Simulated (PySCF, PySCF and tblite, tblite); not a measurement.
**C₉H₁₂O₂: conformers and averaged spectra**

Which conformers does C₉H₁₂O₂ (`CC(=O)O[C@]12C=C[C@H](CC1)C2`) populate, and what do their averaged NMR parameters look like?

Programs: PySCF 2.14.0 with density-fitted response routines of our own, and tblite 0.8.0. All values are computed, except where a source is named. Atoms count from 0 throughout.

## 1. The molecule as given

23 atoms, charge 0, multiplicity 1; geometry from: MMFF94s geometry.

Bonds of the start (Å): C0–C1 1.51, C0–H11 1.11, C0–H12 1.11, C0–H13 1.11, C10–H21 1.09, C10–H22 1.09, C1–O2 1.20, C1–O3 1.34, C4–C10 1.54, C4–C5 1.51, C4–C9 1.55, C5–C6 1.33, C5–H14 1.07, C6–C7 1.51, C6–H15 1.07, C7–C10 1.53, C7–C8 1.55, C7–H16 1.09, C8–C9 1.54, C8–H17 1.09, C8–H18 1.09, C9–H19 1.09, C9–H20 1.09, O3–C4 1.42.

## 2. GFN2-xTB relaxation, conformer 1

Job settings and geometry (Å):

```
{"job": {"xc": "GFN2-xTB", "basis": "xTB", "kind": "relax"}, "charge": 0, "multiplicity": 1}
C      3.549600     0.328200    -0.673400
C      2.061200     0.190300    -0.873900
O      1.512000     0.173400    -1.943400
O      1.444600     0.100800     0.307100
C      0.031200     0.003000     0.362700
C     -0.489200     0.072600     1.777700
C     -1.777600     0.377800     1.702700
C     -2.128500     0.512700     0.243700
C     -2.079000    -0.924600    -0.332000
C     -0.585600    -1.282000    -0.251500
C     -0.821700     1.087500    -0.312900
H      4.061900     0.179200    -1.642900
H      3.758500     1.352500    -0.286000
H      3.894600    -0.412400     0.082500
H      0.111800    -0.159500     2.635600
H     -2.489100     0.446900     2.504600
H     -3.044300     1.053400     0.019300
H     -2.700000    -1.606300     0.247700
H     -2.430400    -0.928400    -1.362700
H     -0.387200    -2.149700     0.376500
H     -0.158400    -1.455100    -1.237500
H     -0.595200     2.084900     0.061800
H     -0.754900     1.069600    -1.397800
```

Run with:

```
$ OMP_NUM_THREADS=1 python ens_run.py task.json out
```

The driver reads the study from task.json and runs its stages one after another.

Output:

```text
step      E/eV     max force
  0    -912.23293    0.841
  1    -912.25522    0.409
  2    -912.26299    0.255
  3    -912.26388    0.126
  4    -912.26424    0.124
  5    -912.26435    0.060
  6    -912.26440    0.027
  7    -912.26444    0.014
  8    -912.26445    0.015
  9    -912.26446    0.010
 10    -912.26447    0.006
 11    -912.26447    0.005
 12    -912.26447    0.005
 13    -912.26447    0.004
```

Hardware: 1 thread of AMD EPYC 7B13, shared host.

Relaxing gained 0.032 eV and moved the atoms by 0.01 Å on average (rms).

**GFN2-xTB relaxation, conformer 2**

Job settings and geometry (Å):

```
{"job": {"xc": "GFN2-xTB", "basis": "xTB", "kind": "relax"}, "charge": 0, "multiplicity": 1}
C      3.602000     0.302600     0.399500
C      2.281300     0.100700    -0.299900
O      2.149800    -0.138600    -1.469800
O      1.271200     0.239900     0.566900
C     -0.053900     0.123200     0.078300
C     -0.465100     1.023800    -1.061700
C     -1.582300     0.517900    -1.565700
C     -1.923900    -0.718900    -0.774600
C     -2.374200    -0.216400     0.620100
C     -1.081200     0.371600     1.209700
C     -0.520500    -1.241200    -0.453800
H      3.565300    -0.156300     1.412000
H      4.409700    -0.138400    -0.215600
H      3.773300     1.399400     0.510700
H      0.054000     1.925700    -1.324500
H     -2.198400     0.925200    -2.345600
H     -2.616500    -1.411500    -1.245500
H     -3.166200     0.526500     0.538000
H     -2.742900    -1.047400     1.220200
H     -1.162100     1.432400     1.439700
H     -0.761000    -0.153200     2.108500
H      0.035700    -1.549700    -1.336000
H     -0.499300    -2.025500     0.301100
```

Output:

```text
step      E/eV     max force
  0    -912.22748    0.836
  1    -912.24986    0.410
  2    -912.25767    0.257
  3    -912.25856    0.127
  4    -912.25891    0.134
  5    -912.25905    0.053
  6    -912.25909    0.027
  7    -912.25913    0.014
  8    -912.25914    0.013
  9    -912.25915    0.008
 10    -912.25915    0.005
 11    -912.25916    0.005
 12    -912.25916    0.004
 13    -912.25916    0.004
```

Hardware: 1 thread of AMD EPYC 7B13, shared host.

Relaxing gained 0.032 eV and moved the atoms by 0.01 Å on average (rms).

## 3. Shieldings, conformer 1: B97-2/pcSseg-1 in acetonitrile

Job settings and geometry (Å):

```
{"job": {"xc": "B97-2", "basis": "pcSseg-1", "solvent": "acetonitrile", "kind": "nmr", "pop": true}, "charge": 0, "multiplicity": 1}
C      3.549971     0.328798    -0.672364
C      2.061676     0.191000    -0.872772
O      1.512554     0.173893    -1.942375
O      1.444579     0.100838     0.307820
C      0.030983     0.003081     0.362816
C     -0.489676     0.072495     1.777716
C     -1.778000     0.377819     1.702623
C     -2.128801     0.512686     0.243613
C     -2.079066    -0.924641    -0.332027
C     -0.585618    -1.282006    -0.251239
C     -0.821926     1.087600    -0.312820
H      4.061165     0.183506    -1.618802
H      3.762042     1.327361    -0.296110
H      3.893242    -0.392935     0.063221
H      0.111502    -0.159829     2.635464
H     -2.489439     0.446717     2.504682
H     -3.044467     1.053301     0.018647
H     -2.700022    -1.606289     0.247748
H     -2.430381    -0.928392    -1.362671
H     -0.387252    -2.149481     0.377067
H     -0.158127    -1.455311    -1.237088
H     -0.595073     2.084635     0.062499
H     -0.755483     1.069945    -1.397753
```

Output:

```text
coarse grid: 19392 points
cycle   1  E = -500.1308945684  dE =  1.913e+00  |g| = 9.477e-01  |ddm| = 4.381e+00
cycle   2  E = -499.8670291351  dE =  2.639e-01  |g| = 1.526e+00  |ddm| = 1.594e+00
cycle   3  E = -500.2925802803  dE = -4.256e-01  |g| = 2.571e-01  |ddm| = 1.101e+00
cycle   4  E = -500.3047759589  dE = -1.220e-02  |g| = 7.048e-02  |ddm| = 2.094e-01
cycle   5  E = -500.3054890214  dE = -7.131e-04  |g| = 2.545e-02  |ddm| = 5.025e-02
cycle   6  E = -500.3056196550  dE = -1.306e-04  |g| = 5.023e-03  |ddm| = 1.973e-02
cycle   7  E = -500.3056245032  dE = -4.848e-06  |g| = 1.478e-03  |ddm| = 5.257e-03
final grid: 187752 points
cycle   8  E = -500.3851849883  dE = -1.119e-04  |g| = 7.238e-03  |ddm| = 5.775e-02
cycle   9  E = -500.3851746548  dE =  1.033e-05  |g| = 1.050e-02  |ddm| = 1.313e-02
cycle  10  E = -500.3851944893  dE = -1.983e-05  |g| = 8.192e-04  |ddm| = 7.398e-03
cycle  11  E = -500.3851946054  dE = -1.161e-07  |g| = 3.664e-04  |ddm| = 7.938e-04
cycle  12  E = -500.3851946286  dE = -2.318e-08  |g| = 1.731e-04  |ddm| = 3.359e-04
cycle  13  E = -500.3851946339  dE = -5.376e-09  |g| = 2.398e-05  |ddm| = 1.210e-04
cycle  14  E = -500.3851946340  dE = -9.163e-11  |g| = 1.127e-05  |ddm| = 2.693e-05
converged SCF energy = -500.3851946340

GIAO shielding tensors (ppm)
atom      isotropic    diamagn.    paramagn.     s11        s22        s33       span
  0 C      161.293     248.066     -86.773    137.542    152.305    194.032     56.491
  1 C        9.580     249.564    -239.984    -85.034     44.462     69.313    154.347
  2 O      -87.181     407.029    -494.210   -362.953   -179.447    280.857    643.809
  3 O      119.011     404.356    -285.345    -39.637    194.645    202.026    241.663
  4 C       92.613     241.385    -148.772     62.535     80.989    134.314     71.779
  5 C       44.989     252.418    -207.430    -54.592     44.725    144.833    199.425
  6 C       44.745     257.109    -212.364    -61.385     34.691    160.930    222.316
  7 C      143.719     255.103    -111.383    132.641    145.068    153.448     20.807
  8 C      156.756     250.667     -93.911    141.368    156.951    171.948     30.580
  9 C      158.895     249.044     -90.149    140.060    159.559    177.065     37.005
 10 C      131.473     248.371    -116.898    108.885    137.008    148.525     39.640
 11 H       29.930      25.870       4.059     25.745     28.296     35.749     10.004
 12 H       29.228      27.196       2.031     25.662     28.033     33.989      8.327
 13 H       29.407      28.115       1.292     25.256     29.036     33.928      8.672
 14 H       25.348      32.525      -7.177     23.890     25.954     26.200      2.310
 15 H       25.236      32.530      -7.294     23.848     25.234     26.627      2.778
 16 H       29.043      33.229      -4.187     25.068     25.908     36.151     11.083
 17 H       30.527      30.502       0.024     25.676     27.411     38.493     12.816
 18 H       29.681      30.958      -1.277     25.151     27.134     36.757     11.606
 19 H       30.644      31.551      -0.907     26.106     28.008     37.817     11.711
 20 H       28.905      32.898      -3.993     23.718     28.745     34.253     10.535
 21 H       30.389      32.406      -2.017     26.817     28.556     35.796      8.979
 22 H       29.301      33.243      -3.942     24.740     28.036     35.128     10.388
```

It took 54 s on 1 thread of AMD EPYC 7B13, shared host; peak memory 1.3 GiB.

Key values: HOMO -6.87 eV, LUMO 0.10 eV; dipole 1.96 D.

## 4. Single-point energy, conformer 1: B3LYP/def2-SVP in acetonitrile

Changed since step 3:

```diff
@@ -1,2 +1,2 @@
-{"job": {"xc": "B97-2", "basis": "pcSseg-1", "solvent": "acetonitrile", "kind": "nmr", "pop": true}, "charge": 0, "multiplicity": 1}
+{"job": {"xc": "B3LYP", "basis": "def2-SVP", "solvent": "acetonitrile", "kind": "sp"}, "charge": 0, "multiplicity": 1}
 C      3.549971     0.328798    -0.672364
```

Output:

```text
coarse grid: 19392 points
cycle   1  E = -499.9446577687  dE =  1.832e+00  |g| = 9.771e-01  |ddm| = 5.361e+00
cycle   2  E = -499.6218912816  dE =  3.228e-01  |g| = 1.627e+00  |ddm| = 2.329e+00
cycle   3  E = -500.1221103688  dE = -5.002e-01  |g| = 2.829e-01  |ddm| = 1.616e+00
cycle   4  E = -500.1374829000  dE = -1.537e-02  |g| = 7.646e-02  |ddm| = 3.047e-01
cycle   5  E = -500.1383595715  dE = -8.767e-04  |g| = 2.910e-02  |ddm| = 7.259e-02
cycle   6  E = -500.1385393808  dE = -1.798e-04  |g| = 5.394e-03  |ddm| = 2.886e-02
cycle   7  E = -500.1385452158  dE = -5.835e-06  |g| = 1.605e-03  |ddm| = 8.419e-03
final grid: 187752 points
cycle   8  E = -500.2472891999  dE = -6.894e-05  |g| = 8.604e-03  |ddm| = 6.445e-02
cycle   9  E = -500.2472705314  dE =  1.867e-05  |g| = 1.268e-02  |ddm| = 2.307e-02
cycle  10  E = -500.2473070291  dE = -3.650e-05  |g| = 1.309e-03  |ddm| = 1.392e-02
cycle  11  E = -500.2473073473  dE = -3.182e-07  |g| = 3.826e-04  |ddm| = 1.348e-03
cycle  12  E = -500.2473073702  dE = -2.288e-08  |g| = 1.731e-04  |ddm| = 4.962e-04
cycle  13  E = -500.2473073757  dE = -5.522e-09  |g| = 4.039e-05  |ddm| = 1.682e-04
cycle  14  E = -500.2473073760  dE = -2.833e-10  |g| = 1.311e-05  |ddm| = 5.349e-05
converged SCF energy = -500.2473073760
```

Run time: 20 s. Hardware: 1 thread of AMD EPYC 7B13, shared host; peak memory 0.95 GiB.

Key values: HOMO -6.77 eV, LUMO 0.10 eV; dipole 1.90 D.

## 5. Shieldings, conformer 2: B97-2/pcSseg-1 in acetonitrile

Job settings and geometry (Å):

```
{"job": {"xc": "B97-2", "basis": "pcSseg-1", "solvent": "acetonitrile", "kind": "nmr", "pop": false}, "charge": 0, "multiplicity": 1}
C      3.601837     0.304229     0.400069
C      2.281256     0.101687    -0.299160
O      2.150018    -0.139090    -1.468860
O      1.270975     0.240782     0.567160
C     -0.054040     0.123030     0.078450
C     -0.465054     1.023774    -1.061445
C     -1.582110     0.517841    -1.565826
C     -1.924128    -0.718929    -0.774666
C     -2.374417    -0.216423     0.619939
C     -1.081484     0.371574     1.209722
C     -0.520805    -1.241346    -0.453544
H      3.573393    -0.143820     1.388763
H      4.400379    -0.126325    -0.195997
H      3.777092     1.372579     0.510938
H      0.053942     1.925985    -1.323598
H     -2.198079     0.925280    -2.345731
H     -2.616758    -1.411556    -1.245633
H     -3.166618     0.526202     0.537706
H     -2.742725    -1.047720     1.219757
H     -1.162384     1.432387     1.439597
H     -0.761495    -0.153158     2.108537
H      0.035315    -1.549920    -1.335891
H     -0.499380    -2.025399     0.301610
```

Output:

```text
coarse grid: 19392 points
cycle   1  E = -500.1314933570  dE =  1.915e+00  |g| = 9.498e-01  |ddm| = 4.385e+00
cycle   2  E = -499.8632475677  dE =  2.682e-01  |g| = 1.535e+00  |ddm| = 1.598e+00
cycle   3  E = -500.2940510185  dE = -4.308e-01  |g| = 2.576e-01  |ddm| = 1.098e+00
cycle   4  E = -500.3062971623  dE = -1.225e-02  |g| = 7.097e-02  |ddm| = 2.116e-01
cycle   5  E = -500.3070184428  dE = -7.213e-04  |g| = 2.565e-02  |ddm| = 5.107e-02
cycle   6  E = -500.3071519781  dE = -1.335e-04  |g| = 4.950e-03  |ddm| = 2.013e-02
cycle   7  E = -500.3071567107  dE = -4.733e-06  |g| = 1.327e-03  |ddm| = 5.114e-03
final grid: 187752 points
cycle   8  E = -500.3861109527  dE = -1.087e-04  |g| = 7.195e-03  |ddm| = 5.963e-02
cycle   9  E = -500.3861014584  dE =  9.494e-06  |g| = 1.031e-02  |ddm| = 1.314e-02
cycle  10  E = -500.3861202060  dE = -1.875e-05  |g| = 7.789e-04  |ddm| = 7.304e-03
cycle  11  E = -500.3861203103  dE = -1.043e-07  |g| = 3.536e-04  |ddm| = 7.447e-04
cycle  12  E = -500.3861203311  dE = -2.083e-08  |g| = 1.707e-04  |ddm| = 3.172e-04
cycle  13  E = -500.3861203363  dE = -5.163e-09  |g| = 2.304e-05  |ddm| = 1.185e-04
cycle  14  E = -500.3861203363  dE = -9.300e-11  |g| = 9.257e-06  |ddm| = 2.474e-05
converged SCF energy = -500.3861203363

GIAO shielding tensors (ppm)
atom      isotropic    diamagn.    paramagn.     s11        s22        s33       span
  0 C      161.777     248.232     -86.455    139.115    152.622    193.595     54.479
  1 C        9.413     249.281    -239.868    -85.204     42.656     70.787    155.991
  2 O      -88.196     406.535    -494.731   -365.246   -185.107    285.765    651.010
  3 O      111.237     405.128    -293.892    -53.794    192.830    194.673    248.467
  4 C       94.040     241.512    -147.472     65.116     83.588    133.415     68.299
  5 C       42.640     254.988    -212.348    -60.981     42.594    146.306    207.287
  6 C       48.498     257.521    -209.022    -54.515     41.455    158.555    213.070
  7 C      143.741     255.541    -111.800    134.800    142.520    153.902     19.101
  8 C      158.731     250.479     -91.748    147.345    156.058    172.791     25.447
  9 C      154.593     246.252     -91.659    137.067    152.702    174.010     36.942
 10 C      132.478     248.694    -116.216    101.305    139.476    156.654     55.349
 11 H       29.478      28.646       0.832     25.120     29.428     33.886      8.766
 12 H       29.877      25.759       4.117     25.825     28.106     35.698      9.873
 13 H       29.176      26.930       2.247     25.827     27.646     34.056      8.230
 14 H       25.377      33.844      -8.467     23.789     25.431     26.911      3.122
 15 H       25.431      33.128      -7.696     23.943     25.153     27.198      3.255
 16 H       29.016      33.331      -4.315     24.929     26.096     36.022     11.093
 17 H       30.596      30.087       0.508     25.815     27.457     38.515     12.700
 18 H       29.766      30.284      -0.518     25.197     27.000     37.102     11.905
 19 H       30.302      30.529      -0.227     25.820     27.845     37.241     11.422
 20 H       29.733      31.069      -1.337     25.349     28.067     35.783     10.434
 21 H       29.287      33.040      -3.753     24.871     29.034     33.955      9.083
 22 H       30.461      32.880      -2.419     26.695     27.688     37.000     10.305
```

It took 50 s on 1 thread of AMD EPYC 7B13, shared host; peak memory 1.4 GiB.

This run: HOMO -6.74 eV, LUMO 0.19 eV; dipole 2.65 D.

## 6. Single-point energy, conformer 2: B3LYP/def2-SVP in acetonitrile

Changed since step 5:

```diff
@@ -1,2 +1,2 @@
-{"job": {"xc": "B97-2", "basis": "pcSseg-1", "solvent": "acetonitrile", "kind": "nmr", "pop": false}, "charge": 0, "multiplicity": 1}
+{"job": {"xc": "B3LYP", "basis": "def2-SVP", "solvent": "acetonitrile", "kind": "sp"}, "charge": 0, "multiplicity": 1}
 C      3.601837     0.304229     0.400069
```

Output:

```text
coarse grid: 19392 points
cycle   1  E = -499.9440600751  dE =  1.834e+00  |g| = 9.809e-01  |ddm| = 5.390e+00
cycle   2  E = -499.6144365933  dE =  3.296e-01  |g| = 1.640e+00  |ddm| = 2.453e+00
cycle   3  E = -500.1229160736  dE = -5.085e-01  |g| = 2.841e-01  |ddm| = 1.693e+00
cycle   4  E = -500.1384073365  dE = -1.549e-02  |g| = 7.732e-02  |ddm| = 3.145e-01
cycle   5  E = -500.1393023712  dE = -8.950e-04  |g| = 2.944e-02  |ddm| = 7.548e-02
cycle   6  E = -500.1394876420  dE = -1.853e-04  |g| = 5.328e-03  |ddm| = 2.984e-02
cycle   7  E = -500.1394933519  dE = -5.710e-06  |g| = 1.488e-03  |ddm| = 8.510e-03
final grid: 187752 points
cycle   8  E = -500.2478748563  dE = -6.939e-05  |g| = 8.366e-03  |ddm| = 6.556e-02
cycle   9  E = -500.2478578487  dE =  1.701e-05  |g| = 1.222e-02  |ddm| = 2.309e-02
cycle  10  E = -500.2478917395  dE = -3.389e-05  |g| = 1.186e-03  |ddm| = 1.410e-02
cycle  11  E = -500.2478919959  dE = -2.563e-07  |g| = 3.598e-04  |ddm| = 1.242e-03
cycle  12  E = -500.2478920146  dE = -1.874e-08  |g| = 1.790e-04  |ddm| = 4.638e-04
cycle  13  E = -500.2478920206  dE = -6.028e-09  |g| = 3.335e-05  |ddm| = 1.689e-04
cycle  14  E = -500.2478920208  dE = -1.880e-10  |g| = 1.043e-05  |ddm| = 4.622e-05
converged SCF energy = -500.2478920208
```

Wall time 19 s (1 thread of AMD EPYC 7B13, shared host); peak memory 0.93 GiB.

Key values: HOMO -6.64 eV, LUMO 0.19 eV; dipole 2.42 D.

(Part 1 of 2 ends here.)
